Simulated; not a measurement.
# Tl2Br3: further runs on a relaxed guess, part 2 of 2

This session takes a relaxed cell of Tl2Br3 and sets out to see whether it has a gap, which orbitals make up the states near it and how charge is shared, tighten the relaxation, compute its phonons and see how the gap depends on the functional.

DFT PBE, scalar-relativistic, plane waves, PAW. Earlier steps stand in the parts before.

### Step 5. Zone-centre modes

The input, input.yaml:

```yaml
crystal:
  lattice:
    - [5.8111327003, 0.0, 0.0]
    - [0.0, 5.8111327003, 0.0]
    - [0.0, 0.0, 5.8111327003]
  atoms:
    - { symbol: Tl, position: [0.5, 0.5, 0.5] }
    - { symbol: Tl, position: [0.0, 0.0, 0.0] }
    - { symbol: Br, position: [0.0, 0.5, 0.5] }
    - { symbol: Br, position: [0.5, 0.0, 0.5] }
    - { symbol: Br, position: [0.5, 0.5, 0.0] }
basis:
  ecutwfc: 420
kpoints:
  mp_grid: { grid: [8, 8, 8] }
hamiltonian:
  xc: pbe
scf:
  occupations: { method: fermi_dirac, width: 0.15 }
output:
  eigenvalues: true
phonons:
  method: dfpt
  eigenvectors: true
```

Launch:

```sh
> dft run input.yaml --threads 1 --pin off --max-ram 2048MiB --backend cpu --events-out ev --progress --plain --runs-dir out
```

The log of the run:

```text
Warning: RAYON_NUM_THREADS=1 ignored (pool sized by the plan → 1); use --threads N
band count auto-derived: 30 (N_el = 47.0; filled up to band 24; 29 by the electrons, moments and atoms)
zone centre: on kpoints.mp_grid the ground state, and the responses unless they are solved on pairs of k-points, stand on 125 of the mesh's 512 k-points, reduced under 8 symmetry operations, with k and −k counted as one. Each operation leaves every solved displacement unchanged or reverses it
Engine: dft, aarch64-unknown-linux-gnu
Pseudopotentials: kind: paw
Pseudopotential: Tl, paw, valence charge 13, recommended cutoff 420 eV (normal), Tl.paw
Pseudopotential: Br, paw, valence charge 7, recommended cutoff 420 eV (normal), Br.paw
Functional definition: PBE
  parameter kappa = 0.804
  parameter beta = 0.06672455060314922
  exchange = pbe_x(kappa = kappa, mu = beta*pi^2/3)
  correlation = pbe_c(beta = beta)
Crystal: 5 atoms, lattice volume = 196.238 Å³
Basis set: ecut = 420 eV, 3887 PW (Γ), exchange–correlation on 80×80×80 points (8 copies of the dense FFT grid, shifted against one another)
Bands: 30, of which v1, the nominal top of the filled ones, is band 24 counted from 1 (23 counted from 0)
Symmetry: 48 space group operations
k-points: 125 of 512 (irreducible under 8 space group operations)
Non-local potential: Tl, projectors of the file, l = 0: 2, l = 1: 2, l = 2: 2, l = 3: 1
Non-local potential: Br, projectors of the file, l = 0: 2, l = 1: 2, l = 2: 2
PAW form: soft (Blöchl's): semilocal exchange-correlation on the pseudo side does not see the compensation charge
PAW one-centre angular grid: Tl, 590 points (default); XC on 64 Gauss nodes
PAW one-centre angular grid: Br, 110 points (default); XC on 64 Gauss nodes
Initial density: superposition of atomic densities (neutral atoms: chi_scale 0, normalization atom), corrected by the library's trained network
Initial wavefunctions: pseudopotential atomic-orbital guess
Functional: x = pbe(κ = 0.804, μ = 0.2195149727645171), c = pbe(β = 0.06672455060314922)
SCF iter   1: F=—  HF=-31241.109094 eV  |F-HF|=—  |Δ(HF+E_count)|=         —  Δρ=9.65e-4  dr2=4.59e-3  ethr=1.77e-3  ⟨swp⟩=6.7  Hψ=17269  notcnv=0
preconditioner: auto → Kerker (q_TF=auto, 2.150 Å⁻¹)  [metal: Δε(μ)=0.061 eV  Ē_g=11.626 eV  σ=0.150 eV  W_gap=0.10  n_scr=26 (ndim 8)  ℏωp=18.2 eV  f_vac=0.043  D(μ)=1.05/eV (n_scr^D=0)]
SCF iter   2: F=—  HF=-31241.106469 eV  |F-HF|=—  |Δ(HF+E_count)|=   2.62e-3  Δρ=5.53e-4  dr2=2.27e-3  ethr=9.77e-6  ⟨swp⟩=2.8  Hψ=8265  notcnv=0
SCF iter   3: F=—  HF=-31241.105927 eV  |F-HF|=—  |Δ(HF+E_count)|=   5.42e-4  Δρ=2.46e-4  dr2=8.09e-4  ethr=4.82e-6  ⟨swp⟩=1.2  Hψ=4237  notcnv=0
SCF iter   4: F=—  HF=-31241.105599 eV  |F-HF|=—  |Δ(HF+E_count)|=   3.28e-4  Δρ=1.32e-4  dr2=1.07e-4  ethr=1.72e-6  ⟨swp⟩=2.9  Hψ=7115  notcnv=0
SCF iter   5: F=—  HF=-31241.105583 eV  |F-HF|=—  |Δ(HF+E_count)|=   1.61e-5  Δρ=4.24e-5  dr2=5.73e-6  ethr=2.28e-7  ⟨swp⟩=2.6  Hψ=5864  notcnv=0
SCF iter   6: F=—  HF=-31241.105588 eV  |F-HF|=—  |Δ(HF+E_count)|=   4.64e-6  Δρ=1.43e-5  dr2=5.37e-7  ethr=1.22e-8  ⟨swp⟩=2.0  Hψ=6216  notcnv=0
SCF iter   7: F=—  HF=-31241.105586 eV  |F-HF|=—  |Δ(HF+E_count)|=   1.44e-6  Δρ=2.82e-6  dr2=2.09e-8  ethr=1.14e-9  ⟨swp⟩=2.0  Hψ=6558  notcnv=0
SCF iter   8: F=—  HF=-31241.105586 eV  |F-HF|=—  |Δ(HF+E_count)|=   2.90e-8  Δρ=9.35e-7  dr2=2.41e-9  ethr=4.45e-11  ⟨swp⟩=2.1  Hψ=6297  notcnv=0
SCF iter   9: F=—  HF=-31241.105586 eV  |F-HF|=—  |Δ(HF+E_count)|=   4.98e-9  Δρ=3.52e-7  dr2=3.59e-10  ethr=5.13e-12  ⟨swp⟩=2.0  Hψ=6313  notcnv=0
SCF iter  10: F=—  HF=-31241.105586 eV  |F-HF|=—  |Δ(HF+E_count)|=  5.31e-10  Δρ=1.13e-7  dr2=5.38e-11  ethr=1.00e-12  ⟨swp⟩=2.4  Hψ=6659  notcnv=0
SCF iter  11: F=-31241.105586 eV  HF=-31241.105586 eV  |F-HF|=0.00e0  |Δ(HF+E_count)|=  1.09e-10  Δρ=3.87e-8  dr2=4.82e-12  ethr=1.00e-12  ⟨swp⟩=6.3  Hψ=17966  notcnv=0
SCF 1 converged in 11 iterations: F = -31241.105586 eV  dr2 = 4.82e-12
DFPT response loops at Γ: preconditioner auto → Kerker (q_TF=auto, 2.150 Å⁻¹) (partly filled bands, converged f_vac=0.051); β = 1.00, the filter's whole step (`scf.mixing.beta` (0.50) is not read by the response loops under this deck's `scf.mixing.preconditioner`; to damp them name `kerker` or `kerker_dos`, under which they read `scf.mixing.beta`, and type it under 1.00, their step now; both keys bind the ground state too); Broyden in place of MSR1
the run's response loops start from zero, take more passes and end by a threshold: the memory limit or budget leaves too little room for the subspace of the ground state's own states beside the solves, or none could be made (phonons.method)
```

Wall time 4.6 min (1 thread of Arm Neoverse V2, shared host).

Time ran out before the run ended; nothing from it is used below.

### Step 6. Level of theory: PBEsol

The input, input.yaml:

```yaml
crystal:
  lattice:
    - [5.8064499614, 0.0, 0.0]
    - [0.0, 5.8064499614, 0.0]
    - [0.0, 0.0, 5.8064499614]
  atoms:
    - { symbol: Tl, position: [0.5, 0.5, 0.5] }
    - { symbol: Tl, position: [0.0, 0.0, 0.0] }
    - { symbol: Br, position: [0.0, 0.5, 0.5] }
    - { symbol: Br, position: [0.5, 0.0, 0.5] }
    - { symbol: Br, position: [0.5, 0.5, 0.0] }
basis:
  ecutwfc: 420
kpoints:
  mp_grid: { grid: [8, 8, 8] }
  band_path:
    path:
      - [[0.0, 0.0, 0.0], [0.0, 0.5, 0.0], [0.5, 0.5, 0.0], [0.0, 0.0, 0.0], [0.5, 0.5, 0.5], [0.0, 0.5, 0.0]]
      - [[0.5, 0.5, 0.5], [0.5, 0.5, 0.0]]
    npoints: 14
hamiltonian:
  xc: pbesol
scf:
  occupations: { method: gaussian, width: 0.1 }
  n_extra_bands: 12
output:
  forces: true
  stress: true
  eigenvalues: true
  populations: true
  dos: { projected: true, de: 0.02, nscf_kmesh: { grid: [10, 10, 10] } }
  bader: true
```

Launch:

```sh
> dft run input.yaml --threads 1 --pin off --max-ram 2048MiB --backend cpu --events-out ev --progress --plain --runs-dir out
```

The log of the run:

```text
Warning: RAYON_NUM_THREADS=1 ignored (pool sized by the plan → 1); use --threads N
scf.n_extra_bands = 12 over 24 filled bands (N_el = 47.0): the run solves 36 bands
[... 4 set-up lines as earlier in the session ...]
Functional definition: PBEsol
  exchange = pbesol_x
  correlation = pbesol_c
Crystal: 5 atoms, lattice volume = 195.764 Å³
Basis set: ecut = 420 eV, 3887 PW (Γ), exchange–correlation on 80×80×80 points (8 copies of the dense FFT grid, shifted against one another)
Bands: 36, of which v1, the nominal top of the filled ones, is band 24 counted from 1 (23 counted from 0)
[... 2 set-up lines as earlier in the session ...]
k-points: 35 of 512
[... 3 set-up lines as earlier in the session ...]
PAW frozen core: Tl, regenerated for the run's functional, and the local potential with it (the file was generated under x = pbe(κ = 0.804, μ = 0.2195149727645171), c = pbe(β = 0.06672455060314922))
PAW frozen core: Br, regenerated for the run's functional, and the local potential with it (the file was generated under x = pbe(κ = 0.804, μ = 0.2195149727645171), c = pbe(β = 0.06672455060314922))
[... 4 set-up lines as earlier in the session ...]
Functional: x = pbesol(κ = 0.804, μ = 0.12345679012345678), c = pbesol(β = 0.046)
SCF iter   1: F=—  HF=-30803.538363 eV  |F-HF|=—  |Δ(HF+E_count)|=         —  Δρ=1.63e-3  dr2=8.47e-3  ethr=1.77e-3  ⟨swp⟩=8.4  Hψ=6461  notcnv=0  defer=46
preconditioner: auto → Kerker (q_TF=auto, 2.151 Å⁻¹)  [metal: Δε(μ)=0.062 eV  Ē_g=13.512 eV  σ=0.100 eV  W_gap=0.34  n_scr=26 (ndim 8)  ℏωp=18.2 eV  f_vac=0.042  D(μ)=1.14/eV (n_scr^D=0)]
SCF iter   2: F=—  HF=-30803.534740 eV  |F-HF|=—  |Δ(HF+E_count)|=   3.62e-3  Δρ=1.01e-3  dr2=3.66e-3  ethr=1.80e-5  ⟨swp⟩=2.4  Hψ=2367  notcnv=0  defer=62
SCF iter   3: F=—  HF=-30803.534018 eV  |F-HF|=—  |Δ(HF+E_count)|=   7.22e-4  Δρ=3.37e-4  dr2=7.08e-4  ethr=7.80e-6  ⟨swp⟩=3.0  Hψ=2119  notcnv=0  defer=62
SCF iter   4: F=—  HF=-30803.533884 eV  |F-HF|=—  |Δ(HF+E_count)|=   1.34e-4  Δρ=1.60e-4  dr2=2.41e-4  ethr=1.51e-6  ⟨swp⟩=2.5  Hψ=1463  notcnv=0  defer=62
SCF iter   5: F=—  HF=-30803.533806 eV  |F-HF|=—  |Δ(HF+E_count)|=   7.74e-5  Δρ=6.33e-5  dr2=3.82e-5  ethr=5.13e-7  ⟨swp⟩=2.7  Hψ=1743  notcnv=0  defer=62
SCF iter   6: F=—  HF=-30803.533816 eV  |F-HF|=—  |Δ(HF+E_count)|=   1.03e-5  Δρ=3.05e-5  dr2=4.16e-6  ethr=8.12e-8  ⟨swp⟩=2.7  Hψ=1653  notcnv=0  defer=62
SCF iter   7: F=—  HF=-30803.533818 eV  |F-HF|=—  |Δ(HF+E_count)|=   1.62e-6  Δρ=8.87e-6  dr2=1.51e-7  ethr=8.84e-9  ⟨swp⟩=2.0  Hψ=1592  notcnv=0  defer=62
SCF iter   8: F=-30803.533818 eV  HF=-30803.533818 eV  |F-HF|=4.30e-8  |Δ(HF+E_count)|=   2.83e-7  Δρ=2.00e-6  dr2=8.89e-9  ethr=2.13e-10  ⟨swp⟩=11.1  Hψ=6593  notcnv=0
SCF 1 converged in 8 iterations: F = -30803.533818 eV  dr2 = 8.89e-9
NSCF: frozen V_eff on 86 k-points
NSCF: frozen V_eff on 56 k-points
SCF converged after 8 iterations
Free energy (F): -30803.533818 eV
Harris-Foulkes:  -30803.533818 eV  (|F-HF|=4.30e-8)
Internal energy: -30803.528123 eV  (E = F + TS)
E sigma→0 (E₀):  -30803.530970 eV
Entropy (-TS):   -0.005696 eV (-1.139 meV/atom)
Fermi energy:    3.099604 eV
--- Per-component energies (eV) ---
  E_band       = -216.206064
  E_kinetic    = 1061.746242
  E_local      = -3285.652556  (includes V_loc(G=0)·N_el)
  E_nonlocal   = 851.693918
  E_hartree    = 1164.338700
  E_xc         = -1237.691471
  E_vxc        = -589.737592  (∫ρ·V_xc dr)
  E_paw        = -26644.219866  (= ΣΔE_a)
  E_vpaw       = -582.932635  (= ΣTr[D̂ρ^β])
  E_aug_tail   = 0.000064  (compensation charges beyond the density's cutoff)
  E_ewald      = -2714.096493
  E_core_change = 0.353341  (= ΣΔE_core)
  E_smearing   = -0.005696  (= −TS)
  E_closure    = 0.000000  (closes the sum)
  Σ components = -30803.533818   (vs F -30803.533818, Δ=0.00e0)
--- Forces (eV/Å), atoms counted from 1 ---
  atom   1  Tl    -0.00000000    -0.00000000    -0.00000000
  atom   2  Tl    -0.00000000    -0.00000000     0.00000000
  atom   3  Br     0.00000000     0.00000000     0.00000000
  atom   4  Br     0.00000000    -0.00000000     0.00000000
  atom   5  Br     0.00000000    -0.00000000     0.00000000
  max |Σ_I F_I| component: 3.69e-29 eV/Å
--- Stress (GPa, compression-positive) ---
       -1.535807       0.000000       0.000000
       -0.000000      -1.535807      -0.000000
        0.000000       0.000000      -1.535807
  P = ⅓ Tr σ = -1.5358 GPa (-15.358 kbar)
--- Band table (eV; the first three rows and the last of 35) ---
  k-point 0: bands = ["-11.3424", "-11.0254", "-11.0254", "-8.2427", "-8.2427", "-8.2411", "-8.2411", "-8.2411", "-7.4915", "-7.4915", "-7.4915", "-7.2934", "-7.2934", "-2.0751", "-0.9371", "-0.6558", "-0.6558", "-0.6558", "1.3527", "1.3527", "1.3527", "1.3549", "1.3549", "1.3549", "6.6116", "6.6116", "6.6116", "8.8518", "8.8518", "8.9219", "9.7084", "9.7084", "9.7084", "11.1111", "11.1111", "11.1111"]
  k-point 1: bands = ["-11.3267", "-11.0250", "-11.0227", "-8.2430", "-8.2424", "-8.2413", "-8.2413", "-8.2411", "-7.4925", "-7.4925", "-7.4915", "-7.3381", "-7.2934", "-2.0985", "-1.4493", "-0.6318", "-0.6318", "-0.0266", "1.3215", "1.3215", "1.3372", "1.3615", "1.3615", "1.4901", "6.2782", "6.5376", "6.5376", "8.9807", "8.9955", "9.3624", "9.7611", "9.8051", "9.8051", "10.5998", "11.1653", "11.1653"]
  k-point 2: bands = ["-11.2886", "-11.0241", "-11.0148", "-8.2437", "-8.2418", "-8.2418", "-8.2416", "-8.2410", "-7.4950", "-7.4950", "-7.4915", "-7.4470", "-7.2935", "-2.1542", "-1.8926", "-0.5707", "-0.5707", "0.6310", "1.2403", "1.2403", "1.3006", "1.3800", "1.3800", "1.9523", "5.7039", "6.3782", "6.3782", "9.0862", "9.3962", "9.6211", "9.9133", "9.9508", "9.9508", "10.3466", "11.4373", "11.4373"]
  k-point 34: bands = ["-10.9932", "-10.9932", "-10.9932", "-8.2402", "-8.2402", "-8.2386", "-8.2386", "-8.2386", "-7.7047", "-7.7047", "-7.5057", "-7.5057", "-7.5057", "-3.9306", "-2.0202", "0.3455", "0.3455", "0.3455", "1.5995", "1.5995", "1.8587", "1.8587", "1.8587", "5.0929", "6.3000", "6.3000", "6.3000", "6.5000", "6.5000", "6.5000", "10.7500", "10.7500", "10.7500", "10.8348", "12.1367", "12.1367"]
--- Löwdin populations: 5 sites ---
  site symbol       q [e]
     0     Tl     12.9147
     1     Tl     12.4727
     2     Br      7.1736
     3     Br      7.1736
     4     Br      7.1736
  spilling = 0.001952 (of n_electrons = 47.000000)
--- Bader charges: 5 sites ---
  site symbol  charge [e]  shift [e]
     0     Tl      0.7939     0.0000
     1     Tl      0.8121     0.0000
     2     Br     -0.5353     0.0000
     3     Br     -0.5353     0.0000
     4     Br     -0.5353     0.0000
  estimated error of the sums over rays = 3.2e-4 e
```

Wall time 61 s (1 thread of Arm Neoverse V2, shared host); peak memory 0.6 GiB.

Site by site:

```csv
atom,Löwdin electrons,Bader charge (e),Bader volume (Å³)
Tl1,12.91,+0.79,24.0
Tl2,12.47,+0.81,43.2
Br3,7.17,-0.54,42.3
Br4,7.17,-0.54,42.3
Br5,7.17,-0.54,42.3
```

From bands.tsv, the levels nearest the Fermi level at the path's corners, in eV from the Fermi level:

| point | band 20 | band 21 | band 22 | band 23 | band 24 | band 25 | band 26 | band 27 |
| --- | --- | --- | --- | --- | --- | --- | --- | --- |
| Γ | -1.75 | -1.75 | -1.75 | -1.75 | -1.75 | 3.51 | 3.51 | 3.51 |
| X | -1.98 | -1.85 | -1.69 | -1.69 | -0.04 | 2.01 | 3.09 | 3.09 |
| M | -1.90 | -1.90 | -1.51 | -1.24 | 1.03 | 2.65 | 2.77 | 2.77 |
| Γ | -1.75 | -1.75 | -1.75 | -1.75 | -1.75 | 3.51 | 3.51 | 3.51 |
| R | -1.50 | -1.24 | -1.24 | -1.24 | 1.99 | 3.20 | 3.20 | 3.20 |
| X | -1.98 | -1.85 | -1.69 | -1.69 | -0.04 | 2.01 | 3.09 | 3.09 |
| R | -1.50 | -1.24 | -1.24 | -1.24 | 1.99 | 3.20 | 3.20 | 3.20 |
| M | -1.90 | -1.90 | -1.51 | -1.24 | 1.03 | 2.65 | 2.77 | 2.77 |

States per cell in windows of 1 eV, from dos.tsv and pdos.tsv (zero at the Fermi level):

| from | to | total | Tl 6s | Tl 6p | Br 4p |
| --- | --- | --- | --- | --- | --- |
| -7 | -6 | 1.03 | 0.56 | 0.02 | 0.42 |
| -6 | -5 | 2.89 | 2.35 | 0.06 | 0.42 |
| -5 | -4 | 0.07 | 0.04 | 0.00 | 0.02 |
| -4 | -3 | 2.22 | 0.02 | 0.49 | 1.67 |
| -3 | -2 | 6.02 | 0.20 | 0.57 | 5.13 |
| -2 | -1 | 7.99 | 0.04 | 0.15 | 7.72 |
| -1 | 0 | 0.79 | 0.23 | 0.05 | 0.47 |
| 0 | 1 | 0.87 | 0.31 | 0.07 | 0.46 |
| 1 | 2 | 0.11 | 0.04 | 0.01 | 0.05 |
| 2 | 3 | 3.74 | 0.01 | 3.31 | 0.25 |
| 3 | 4 | 2.85 | 0.00 | 2.47 | 0.23 |
| 4 | 5 | 1.74 | 0.02 | 1.24 | 0.17 |
| 5 | 6 | 1.72 | 0.03 | 1.06 | 0.26 |

Below -7 eV lie 26 or so more states.

### Step 7. The levels side by side

```csv
level,gap (eV),pressure (GPa),CPU time,against the first
PBE,0.00,0.0,58 s,× 1
PBEsol,0.00,-1.5,61 s,× 1.1
```

All at the geometry relaxed with the first.

### Step 8. What came out

What follows sums up all 2 parts.

```
                          quantity                          value
                               gap                   none (metal)
         states at the Fermi level           1.25 per eV per cell
                     Bader charges           Tl +0.82, Br -0.55 e
                      gap (PBEsol)                   none (metal)
states at the Fermi level (PBEsol)           1.27 per eV per cell
            Bader charges (PBEsol)  Tl +0.79 to +0.81, Br -0.54 e
```

What this shows: It comes out metallic. Of the projected weight within 0.25 eV of the Fermi level, the largest part is Br 4p (57 %) and Tl 6s (34 %). Charge transfer between the atoms is moderate (Bader charges up to 0.8 e). All levels find a metal. At this fixed cell PBEsol gives -1.5 GPa, so it would relax to a smaller volume. Spin-orbit coupling is left out, which matters for the bands of Tl. The final runs have no spin polarisation, so no magnetic state was tried and one may lie lower.
